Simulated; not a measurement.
# ZrGaSiSe2: a trial structure relaxed, part 3 of 3

Where does this trial cell of ZrGaSiSe2 go when cell and atoms are let free?

DFT PBE+D3(BJ), scalar-relativistic, plane waves, PAW. Earlier steps stand in the parts before.

## Step 4: Spin check on a coarse mesh

The input, input.yaml:

```yaml
crystal:
  lattice:
    - [3.9431384596, 2.715e-07, 0.0]
    - [-1.971569465, 3.4148579409, 0.0]
    - [0.0, 0.0, 37.13415412]
  atoms:
    - { symbol: Zr, position: [0.0, 0.0, 0.2417457032], spin: 1.0 }
    - { symbol: Ga, position: [0.0, 0.0, 0.3625375017] }
    - { symbol: Si, position: [0.6666666667, 0.3333333333, 0.3526822305] }
    - { symbol: Se, position: [0.6666666667, 0.3333333333, 0.2839679745] }
    - { symbol: Se, position: [0.3333333333, 0.6666666667, 0.2018307604] }
  periodic: [true, true, false]
basis:
  ecutwfc: 420
kpoints:
  mp_grid: { grid: [6, 6, 1] }
hamiltonian:
  xc: pbe
  dispersion: d3bj
scf:
  occupations: { method: gaussian, width: 0.1 }
  lower_state_search: "off"
output:
  forces: true
  stress: true
  eigenvalues: true
  populations: true
magnetization:
  spin_polarized: true
```

Launch:

```bash
dft run input.yaml --threads 1 --pin off --max-ram 2560MiB --backend cpu --events-out ev --progress --plain --runs-dir out
```

The log of the run, cut to the lines that bear on the results:

```text
[...]
SCF converged after 18 iterations
Magnetization: -0.0000 μB (30.5000 up, 30.5000 down)
Absolute magnetization: 0.0000 μB (∫|ρ↑−ρ↓|, with the PAW one-centre terms)
Spin contamination: 0.0000 ħ² per cell (⟨S²⟩ above its minimum at these occupations)
[...]
        0.000000       0.000000       0.000000
  P = ½ c Tr σ = 0.0381 N/m
--- Band table (eV; the first three rows and the last of 14) ---
[...]
  ° read free of the cell's end (the report's vacuum.weakly_bound_levels)
--- Löwdin populations: 5 sites ---
  site symbol       q [e]    m [muB]
     0     Zr     11.2970    -0.0000
     1     Ga     13.0159    -0.0000
     2     Si      3.8985    -0.0000
     3     Se     16.2639    -0.0000
     4     Se     16.3142    -0.0000
  spilling = 0.003449 (of n_electrons = 61.000000)
```

Wall time 99 s (1 thread of Intel Xeon at 2.50GHz (Skylake/Cascade Lake), shared host); peak memory 0.8 GiB.

Per atom:

```
atom  Löwdin electrons
 Zr1             11.30
 Ga2             13.02
 Si3              3.90
 Se4             16.26
 Se5             16.31
```

The Löwdin counts miss 0.21 of the 61 electrons, which the atomic orbitals do not span, so they are no charges.

The same cell is solved with trial moments on Zr. The largest site moment that stays is 0.00 μB and the cell's total 0.00 μB. The workflow keeps spin only above 0.25 μB on a site, so the next run goes without spin.

## Step 5: Final relaxation

The end of the coarse run is the new start.

input.yaml: that of step 4 with these lines changed.

```diff
@@ -6,3 +6,3 @@
   atoms:
-    - { symbol: Zr, position: [0.0, 0.0, 0.2417457032], spin: 1.0 }
+    - { symbol: Zr, position: [0.0, 0.0, 0.2417457032] }
     - { symbol: Ga, position: [0.0, 0.0, 0.3625375017] }
@@ -15,3 +15,3 @@
 kpoints:
-  mp_grid: { grid: [6, 6, 1] }
+  mp_grid: { grid: [12, 12, 1] }
 hamiltonian:
@@ -21,3 +21,2 @@
   occupations: { method: gaussian, width: 0.1 }
-  lower_state_search: "off"
 output:
@@ -26,4 +25,10 @@
   eigenvalues: true
-  populations: true
-magnetization:
-  spin_polarized: true
+  write_density: true
+  write_potential: true
+  elf: true
+  volumetric_format: npy
+relax:
+  adjacent_minimum: "off"
+  f_tol: 0.01
+  max_steps: 80
+  cell: { stress_2d_tol: 0.02 }
```

Launch:

```bash
dft run input.yaml --threads 1 --pin off --max-ram 2560MiB --backend cpu --events-out ev --progress --plain --runs-dir out
```

The log of the run:

```text
Warning: RAYON_NUM_THREADS=1 ignored (pool sized by the plan → 1); use --threads N
[... 11 set-up lines as earlier in the session ...]
Crystal: 5 atoms, lattice volume = 500.021 Å³
Basis set: ecut = 420 eV, 9905 PW (Γ), exchange–correlation on 54×54×500 points (8 copies of the dense FFT grid, shifted against one another)
Bands: 37, of which v1, the nominal top of the filled ones, is band 31 counted from 1 (30 counted from 0)
[... 1 set-up line as earlier in the session ...]
Space group: P3m1 (ITA 156), of the structure as read, at distance tolerance 7.9e-5 Å
k-points: 19 of 144 (time reversal used)
[... 12 set-up lines as earlier in the session ...]
SCF iter   1: F=—  HF=-19544.723771 eV  |F-HF|=—  |Δ(HF+E_count)|=         —  Δρ=1.40e-3  dr2=1.14e-1  ethr=1.77e-3  ⟨swp⟩=12.1  Hψ=4023  notcnv=0
preconditioner: auto → LDOS  [metal: Δε(μ)=0.056 eV  Ē_g=10.235 eV  σ=0.100 eV  W_gap=0.29  n_scr=64 (ndim 8)  ℏωp=9.5 eV  f_vac=0.736  D(μ)=3.35/eV (n_scr^D=12)  β→1.0]
SCF iter   2: F=—  HF=-19544.720208 eV  |F-HF|=—  |Δ(HF+E_count)|=   3.56e-3  Δρ=6.19e-4  dr2=7.83e-3  ethr=1.87e-4  ⟨swp⟩=2.0  Hψ=1103  notcnv=0  defer=13
SCF iter   3: F=—  HF=-19544.720251 eV  |F-HF|=—  |Δ(HF+E_count)|=   4.29e-5  Δρ=2.94e-4  dr2=1.69e-3  ethr=1.28e-5  ⟨swp⟩=3.1  Hψ=1186  notcnv=0  defer=13
SCF iter   4: F=—  HF=-19544.720083 eV  |F-HF|=—  |Δ(HF+E_count)|=   1.68e-4  Δρ=1.02e-4  dr2=8.97e-5  ethr=2.77e-6  ⟨swp⟩=2.2  Hψ=1002  notcnv=0  defer=13
SCF iter   5: F=—  HF=-19544.720042 eV  |F-HF|=—  |Δ(HF+E_count)|=   4.04e-5  Δρ=5.41e-5  dr2=2.10e-5  ethr=1.47e-7  ⟨swp⟩=3.0  Hψ=1303  notcnv=0  defer=12
SCF iter   6: F=—  HF=-19544.720037 eV  |F-HF|=—  |Δ(HF+E_count)|=   4.91e-6  Δρ=1.45e-5  dr2=1.68e-6  ethr=3.44e-8  ⟨swp⟩=2.5  Hψ=1060  notcnv=0  defer=12
SCF iter   7: F=—  HF=-19544.720040 eV  |F-HF|=—  |Δ(HF+E_count)|=   2.06e-6  Δρ=4.67e-6  dr2=1.78e-7  ethr=2.75e-9  ⟨swp⟩=2.8  Hψ=1173  notcnv=0  defer=12
SCF iter   8: F=-19544.720040 eV  HF=-19544.720040 eV  |F-HF|=1.36e-8  |Δ(HF+E_count)|=   2.78e-7  Δρ=1.11e-6  dr2=9.37e-9  ethr=1.64e-10  ⟨swp⟩=22.7  Hψ=6942  notcnv=0
SCF 1 converged in 8 iterations: F = -19544.720040 eV  dr2 = 9.37e-9
relax step   1: F+E_penalty+E_count = -19544.72003984 eV  Δ(F+E_penalty+E_count) = +0.000e0 eV  max|allowed force component| = 2.246e-2 eV/Å  Δτ_max = 0.0000 Å  P = +0.074 N/m  Ω = 500.021 Å³  fix = [c, alpha, beta]  reactions: c +0.000 N/m  (8 SCF iters, dr2 threshold 1.00e-7 eV, accepted)
Crystal: 5 atoms, lattice volume = 500.362 Å³
Initial density: handed on by an earlier stage of this run
Initial wavefunctions: those handed on with the density
iter 1 solved again at ethr=2.88e-6 eV; its pass at ethr=3.10e-3 eV (dr2=1.76e-3 eV) is discarded
SCF iter   1: F=—  HF=-19544.720253 eV  |F-HF|=—  |Δ(HF+E_count)|=         —  Δρ=1.69e-4  dr2=1.77e-3  ethr=2.88e-6  ⟨swp⟩=1.2  Hψ=3186  notcnv=0
preconditioner: auto → LDOS  [metal: Δε(μ)=0.053 eV  Ē_g=10.200 eV  σ=0.100 eV  W_gap=0.29  n_scr=64 (ndim 8)  ℏωp=9.5 eV  f_vac=0.736  D(μ)=3.54/eV (n_scr^D=12)  β→1.0]
SCF iter   2: F=—  HF=-19544.720180 eV  |F-HF|=—  |Δ(HF+E_count)|=   7.35e-5  Δρ=6.67e-5  dr2=8.51e-5  ethr=2.88e-6  ⟨swp⟩=2.0  Hψ=814  notcnv=0
SCF iter   3: F=—  HF=-19544.720191 eV  |F-HF|=—  |Δ(HF+E_count)|=   1.12e-5  Δρ=4.10e-5  dr2=6.53e-5  ethr=1.39e-7  ⟨swp⟩=3.1  Hψ=1247  notcnv=0
SCF iter   4: F=—  HF=-19544.720187 eV  |F-HF|=—  |Δ(HF+E_count)|=   3.79e-6  Δρ=7.36e-6  dr2=2.04e-6  ethr=1.07e-7  ⟨swp⟩=2.2  Hψ=840  notcnv=0
SCF iter   5: F=—  HF=-19544.720158 eV  |F-HF|=—  |Δ(HF+E_count)|=   2.99e-5  Δρ=4.62e-6  dr2=1.81e-7  ethr=3.35e-9  ⟨swp⟩=2.8  Hψ=1241  notcnv=0
SCF iter   6: F=-19544.720158 eV  HF=-19544.720158 eV  |F-HF|=2.22e-8  |Δ(HF+E_count)|=  6.26e-10  Δρ=1.49e-6  dr2=1.43e-8  ethr=5.17e-11  ⟨swp⟩=17.9  Hψ=6814  notcnv=0
SCF 2 converged in 6 iterations: F = -19544.720158 eV  dr2 = 1.43e-8
relax step   2: F+E_penalty+E_count = -19544.72015757 eV  Δ(F+E_penalty+E_count) = -1.177e-4 eV  max|allowed force component| = 3.635e-2 eV/Å  Δτ_max = 0.0057 Å  P = +0.049 N/m  Ω = 500.362 Å³  energy of the carried Pulay correction = -1.075e-5 eV  fix = [c, alpha, beta]  reactions: c +0.000 N/m  (6 SCF iters, dr2 threshold 3.15e-8 eV, accepted)
Crystal: 5 atoms, lattice volume = 500.471 Å³
Basis set: ecut = 420 eV, 9929 PW (Γ), exchange–correlation on 54×54×500 points (8 copies of the dense FFT grid, shifted against one another)
iter 1 solved again at ethr=1.01e-7 eV; its pass at ethr=3.10e-3 eV (dr2=6.19e-5 eV) is discarded
SCF iter   1: F=—  HF=-19544.720230 eV  |F-HF|=—  |Δ(HF+E_count)|=         —  Δρ=4.55e-5  dr2=6.18e-5  ethr=1.01e-7  ⟨swp⟩=2.6  Hψ=3415  notcnv=0
preconditioner: auto → LDOS  [metal: Δε(μ)=0.051 eV  Ē_g=10.194 eV  σ=0.100 eV  W_gap=0.28  n_scr=64 (ndim 8)  ℏωp=9.5 eV  f_vac=0.736  D(μ)=3.56/eV (n_scr^D=12)  β→1.0]
SCF iter   2: F=—  HF=-19544.720230 eV  |F-HF|=—  |Δ(HF+E_count)|=   2.53e-7  Δρ=2.26e-5  dr2=8.59e-6  ethr=1.01e-7  ⟨swp⟩=3.0  Hψ=955  notcnv=0
SCF iter   3: F=—  HF=-19544.720231 eV  |F-HF|=—  |Δ(HF+E_count)|=   1.22e-6  Δρ=1.34e-5  dr2=3.18e-6  ethr=1.41e-8  ⟨swp⟩=3.2  Hψ=1197  notcnv=0
SCF iter   4: F=—  HF=-19544.720231 eV  |F-HF|=—  |Δ(HF+E_count)|=   2.31e-7  Δρ=2.65e-6  dr2=9.43e-8  ethr=5.21e-9  ⟨swp⟩=3.1  Hψ=1150  notcnv=0
SCF iter   5: F=-19544.720231 eV  HF=-19544.720231 eV  |F-HF|=1.76e-8  |Δ(HF+E_count)|=   6.68e-8  Δρ=8.00e-7  dr2=3.44e-9  ethr=1.35e-10  ⟨swp⟩=16.1  Hψ=6559  notcnv=0
SCF 3 converged in 5 iterations: F = -19544.720231 eV  dr2 = 3.44e-9
relax step   3: F+E_penalty+E_count = -19544.72023090 eV  Δ(F+E_penalty+E_count) = -7.333e-5 eV  max|allowed force component| = 4.577e-3 eV/Å  Δτ_max = 0.0017 Å  P = +0.009 N/m  Ω = 500.471 Å³  energy of the carried Pulay correction = -1.417e-5 eV  fix = [c, alpha, beta]  reactions: c +0.000 N/m  (5 SCF iters, dr2 threshold 8.26e-8 eV, accepted)
Initial wavefunctions: pseudopotential atomic-orbital guess (no wavefunctions were taken with the density)
iter 1 solved again at ethr=9.93e-7 eV; its pass at ethr=3.10e-3 eV (dr2=6.05e-4 eV) is discarded
SCF iter   1: F=—  HF=-19544.718968 eV  |F-HF|=—  |Δ(HF+E_count)|=         —  Δρ=3.81e-5  dr2=1.92e-7  ethr=9.93e-7  ⟨swp⟩=6.1  Hψ=6551  notcnv=0
eigensolver tolerance schedule: the retry pair's looser diagonalisation over-reported the residual by 3146.73 of it (diagonalisation noise at an unbounded share of the residual, at the tolerance the schedule requests for it); recorded, not acted on — ethr = c·dr2/N_el stays at c = 1.0e-1
SCF iter   2: F=—  HF=-19544.720244 eV  |F-HF|=—  |Δ(HF+E_count)|=   1.28e-3  Δρ=2.37e-6  dr2=6.16e-8  ethr=3.15e-10  ⟨swp⟩=4.9  Hψ=2172  notcnv=0
SCF iter   3: F=—  HF=-19544.720241 eV  |F-HF|=—  |Δ(HF+E_count)|=   3.12e-6  Δρ=1.52e-6  dr2=1.09e-8  ethr=1.01e-10  ⟨swp⟩=3.0  Hψ=1230  notcnv=0
SCF iter   4: F=—  HF=-19544.720244 eV  |F-HF|=—  |Δ(HF+E_count)|=   2.81e-6  Δρ=3.99e-7  dr2=9.02e-10  ethr=1.78e-11  ⟨swp⟩=2.7  Hψ=1194  notcnv=0
SCF iter   5: F=—  HF=-19544.720244 eV  |F-HF|=—  |Δ(HF+E_count)|=   2.62e-7  Δρ=1.26e-7  dr2=3.20e-10  ethr=1.48e-12  ⟨swp⟩=3.2  Hψ=1363  notcnv=0
SCF iter   6: F=—  HF=-19544.720244 eV  |F-HF|=—  |Δ(HF+E_count)|=   1.37e-8  Δρ=7.98e-8  dr2=1.66e-10  ethr=1.00e-12  ⟨swp⟩=2.0  Hψ=898  notcnv=0
SCF iter   7: F=—  HF=-19544.720244 eV  |F-HF|=—  |Δ(HF+E_count)|=   3.45e-8  Δρ=3.25e-8  dr2=2.78e-11  ethr=1.00e-12  ⟨swp⟩=1.7  Hψ=781  notcnv=0
SCF iter   8: F=-19544.720244 eV  HF=-19544.720244 eV  |F-HF|=1.75e-10  |Δ(HF+E_count)|=   4.77e-9  Δρ=6.60e-9  dr2=5.86e-13  ethr=1.00e-12  ⟨swp⟩=11.2  Hψ=4574  notcnv=0
SCF 4 converged in 8 iterations: F = -19544.720244 eV  dr2 = 5.86e-13
relax step   4: F+E_penalty+E_count = -19544.72024429 eV  Δ(F+E_penalty+E_count) = -1.339e-5 eV  max|allowed force component| = 4.574e-3 eV/Å  Δτ_max = 0.0000 Å  P = +0.010 N/m  Ω = 500.471 Å³  fix = [c, alpha, beta]  reactions: c +0.000 N/m  stress off target by 9.59e-3 N/m on what of the cell is left free  SCF on the basis re-selected at this cell (its energy is not comparable with the rows above)  (8 SCF iters)
basis re-selected at this cell: Δ(F+E_penalty+E_count) = -1.339e-5 eV, ΔP = +0.000 N/m vs the last step (what re-selecting the basis moved, of the pressure what is left beyond the Pulay correction that the steps carried, after the strain that the cell walked since its last selection, with what the two solves' SCF thresholds leave and, on support functions, any second-order correction that the steps lacked; it is no measure of the basis error at this ecutwfc). This SCF's stress stands 9.59e-3 N/m from its target on what of the cell is left free (relax.cell.stress_2d_tol is 2.00e-2 N/m) and its largest allowed force component is 4.57e-3 eV/Å (relax.f_tol is 1.00e-2 eV/Å): within both
SCF converged after 8 iterations
Free energy (F): -19544.720244 eV
Harris-Foulkes:  -19544.720244 eV  (|F-HF|=1.75e-10)
Internal energy: -19544.702460 eV  (E = F + TS)
E sigma→0 (E₀):  -19544.711352 eV
Entropy (-TS):   -0.017784 eV (-3.557 meV/atom)
Fermi energy:    -4.659805 eV
--- Per-component energies (eV) ---
  E_band       = -1774.848211
  E_kinetic    = 724.389748
  E_local      = -173970.340115  (includes V_loc(G=0)·N_el)
  E_nonlocal   = -664.903098
  E_hartree    = 86338.079316
  E_xc         = -494.831043
  E_vxc        = -492.296683  (∫ρ·V_xc dr)
  E_paw        = -9273.305083  (= ΣΔE_a)
  E_vpaw       = -47.855493  (= ΣTr[D̂ρ^β])
  E_aug_tail   = -0.001247  (compensation charges beyond the density's cutoff)
  E_ewald      = 77797.546218
  E_disp       = -1.337155  (pairwise vdW)
  E_smearing   = -0.017784  (= −TS)
  E_closure    = 0.000000  (closes the sum)
  Σ components = -19544.720244   (vs F -19544.720244, Δ=0.00e0)
--- Forces (eV/Å), atoms counted from 1 ---
  atom   1  Zr     0.00000000     0.00000000     0.00454599
  atom   2  Ga    -0.00000000    -0.00000000     0.00131884
  atom   3  Si     0.00000000    -0.00000000     0.00268006
  atom   4  Se     0.00000000     0.00000000    -0.00397095
  atom   5  Se     0.00000000     0.00000000    -0.00457422
  max |Σ_I F_I| component: 2.77e-7 eV/Å
--- 2D stress c σ (N/m, compression-positive) ---
        0.009591      -0.000000      -0.000000
       -0.000000       0.009591       0.000000
       -0.000000       0.000000       0.000000
  P = ½ c Tr σ = 0.0096 N/m
--- Band table (eV; the first three rows and the last of 19) ---
  k-point 0: bands = ["-54.7492", "-52.7616", "-52.7457", "-52.7457", "-52.6904", "-52.6904", "-52.0537", "-52.0537", "-52.0475", "-52.0472", "-52.0472", "-32.7569", "-32.7085", "-32.7085", "-19.3426", "-19.2382", "-19.2382", "-19.1892", "-19.1892", "-18.6186", "-17.4692", "-14.5327", "-9.8742", "-8.1356", "-8.1356", "-7.5065", "-5.9445", "-5.9445", "-4.8926", "-4.3121", "-4.3121", "-4.1621", "-4.1621", "-3.7521", "-1.9242", "-1.1422", "-1.1422"]
  k-point 1: bands = ["-54.7488", "-52.7615", "-52.7457", "-52.7456", "-52.6904", "-52.6904", "-52.0537", "-52.0536", "-52.0475", "-52.0472", "-52.0472", "-32.7549", "-32.7170", "-32.7103", "-19.3398", "-19.2407", "-19.2377", "-19.1902", "-19.1871", "-18.5757", "-17.4592", "-14.4606", "-9.8265", "-8.3040", "-8.1073", "-7.3459", "-6.4119", "-6.1072", "-4.9907", "-4.7997", "-4.4570", "-4.1683", "-3.9988", "-3.5112", "-1.6195 (-1.6195°)", "-1.3937", "-1.1644"]
  k-point 2: bands = ["-54.7479", "-52.7615", "-52.7457", "-52.7455", "-52.6904", "-52.6903", "-52.0537", "-52.0534", "-52.0475", "-52.0472", "-52.0471", "-32.7499", "-32.7398", "-32.7153", "-19.3322", "-19.2470", "-19.2367", "-19.1927", "-19.1807", "-18.4594", "-17.4284", "-14.2442", "-9.7080", "-8.5638", "-8.0385", "-7.3458", "-7.1020", "-6.4243", "-6.0620", "-4.8313", "-4.7931", "-4.2109", "-3.6308", "-3.1402", "-1.9093 (-1.9093°)", "-1.2907", "-1.2238"]
  k-point 18: bands = ["-54.7432", "-52.7613", "-52.7458", "-52.7450", "-52.6902", "-52.6899", "-52.0536", "-52.0524", "-52.0473", "-52.0471", "-52.0471", "-32.7953", "-32.7926", "-32.7242", "-19.2885", "-19.2731", "-19.2412", "-19.1946", "-19.1616", "-17.9627", "-17.1520", "-11.9411", "-11.0171", "-9.1891", "-8.8339", "-8.6560", "-8.1879", "-7.7587", "-7.3543", "-7.1815", "-3.7981", "-3.7320", "-3.0103", "-2.9739", "-2.1127", "-1.5571", "-0.8326"]
  ° read free of the cell's end (the report's vacuum.weakly_bound_levels)
--- Relaxed structure (3 steps of the walk, 3 accepted, 1 SCFs on fresh bases) ---
  F+E_penalty+E_count = -19544.72024429 eV   max|allowed force component| = 4.574e-3 eV/Å   (the final SCF, on the basis selected at the relaxed cell)
  cell:  # Å, volume = 500.4708 Å³
    - [3.944911787504727, 2.716649030746479e-7, 7.412426582705441e-84]
    - [-1.9724561290210705, 3.4163936878353214, -9.32089421301057e-84]
    - [6.980586923966073e-83, -6.1055659000668e-83, 37.13415412]
  atoms:
    - { symbol: Zr, position: [-3.334718413669787e-17, -1.4802973658233385e-17, 0.24162951453765116] }
    - { symbol: Ga, position: [-3.3245155572489426e-17, -1.48029736663465e-17, 0.3627140660071101] }
    - { symbol: Si, position: [0.6666666666666666, 0.3333333333333333, 0.3527586028420235] }
    - { symbol: Se, position: [0.6666666666666666, 0.3333333333333333, 0.2838438461569713] }
    - { symbol: Se, position: [0.3333333333333333, 0.6666666666666666, 0.20181814075624396] }
```

It took 5 min on 1 thread of Intel Xeon at 2.50GHz (Skylake/Cascade Lake), shared host; peak memory 0.8 GiB.

Step by step:

```
step  energy from step 1 (eV/cell)  largest force component (eV/Å)  area (Å²)
   1                        0.0000                          0.0225     13.465
   2                       -0.0001                          0.0363     13.474
   3                       -0.0002                          0.0046     13.477
   4                       -0.0002                          0.0046     13.477
```

Step 1 is the start. The plane-wave basis is chosen anew at step 4, where the geometry repeats and the energy can jump.

```
                                               before          after
                                 a (Å)          3.943          3.945
                                 b (Å)          3.943          3.945
                                 γ (°)          120.0          120.0
                        area (Å²/atom)           2.69           2.70
thickness between outermost nuclei (Å)           5.97           5.97
                 shortest distance (Å)          2.306          2.307
                           layer group  p3m1 (No. 69)  p3m1 (No. 69)
```

Density in a lattice plane of the grid's cell (edges 3.94 and 37.13 Å, at 0.333 of the third edge), which holds Si and Se.

Values in e/Å³, 12 rows by 6 columns:
```
0.00 0.00 0.00 0.00 0.00 0.00
0.00 0.00 0.00 0.00 0.00 0.00
0.00 0.00 0.00 0.00 0.00 0.00
0.00 0.00 0.00 0.00 0.00 0.00
0.00 0.00 0.00 0.00 0.00 0.00
0.00 0.00 0.00 0.00 0.00 0.00
0.01 0.01 0.01 0.01 0.01 0.01
0.13 0.08 0.13 0.29 0.35 0.29
0.17 0.23 0.17 0.21 0.27 0.21
0.03 0.04 0.03 0.01 0.00 0.01
0.00 0.00 0.00 0.00 0.00 0.00
0.00 0.00 0.00 0.00 0.00 0.00
```
Columns run along the first of these edges and rows up along the second, over one cell in 6 and 12 even steps from the bottom left corner. Atoms in the plane (fractional): Si at (0.67, 0.35), Se at (0.67, 0.28).

ELF in the same plane.

Values, 12 rows by 6 columns:
```
0.00 0.00 0.00 0.00 0.00 0.00
0.00 0.00 0.00 0.00 0.00 0.00
0.00 0.00 0.00 0.00 0.00 0.00
0.00 0.00 0.00 0.00 0.00 0.00
0.00 0.00 0.00 0.00 0.00 0.00
0.00 0.00 0.00 0.00 0.00 0.00
0.09 0.09 0.09 0.08 0.07 0.08
0.44 0.21 0.44 0.59 0.55 0.59
0.11 0.11 0.11 0.46 0.57 0.45
0.29 0.48 0.29 0.03 0.00 0.03
0.00 0.00 0.00 0.00 0.00 0.00
0.00 0.00 0.00 0.00 0.00 0.00
```
Columns run along the first of these edges and rows up along the second, over one cell in 6 and 12 even steps from the bottom left corner. Atoms in the plane (fractional): Si at (0.67, 0.35), Se at (0.67, 0.28).

Both are smooth fields of the valence electrons: close to the nuclei they are not physical.

The highest ELF values outside the cores: 0.92 on the Si–Ga line, 0.9 Å from Si; 0.86 beside Se, off the lines to its neighbours, 0.9 Å from Se; 0.83 on the Se–Zr line, 0.9 Å from Se.

## Step 6: Results

What follows sums up all 3 parts. Changes of volume or cell count from the first structure of part 1.

```
                              quantity                                 value
symmetry at the end (tolerance 0.05 Å)             layer group p3m1 (No. 69)
                          relaxed cell  a = 3.945 Å, b = 3.945 Å, γ = 120.0°
                                  area                          2.70 Å²/atom
    thickness between outermost nuclei                                5.97 Å
              energy over the elements                         -0.42 eV/atom
                       gap on the mesh                          none (metal)
```

**Reading.** The layer group p3m1 (No. 69) is kept, and the area per atom shrinks by 3.9 % from the first guess. It lies below the elements, which doesn't yet make it stable: competing phases were not computed in this session. No finished test with a distortion of lower symmetry is shown, so the end may be a saddle point. A spin-polarised run here lost its starting moments, which speaks against magnetism, though one start doesn't rule it out. Other magnetic orders were not searched. 
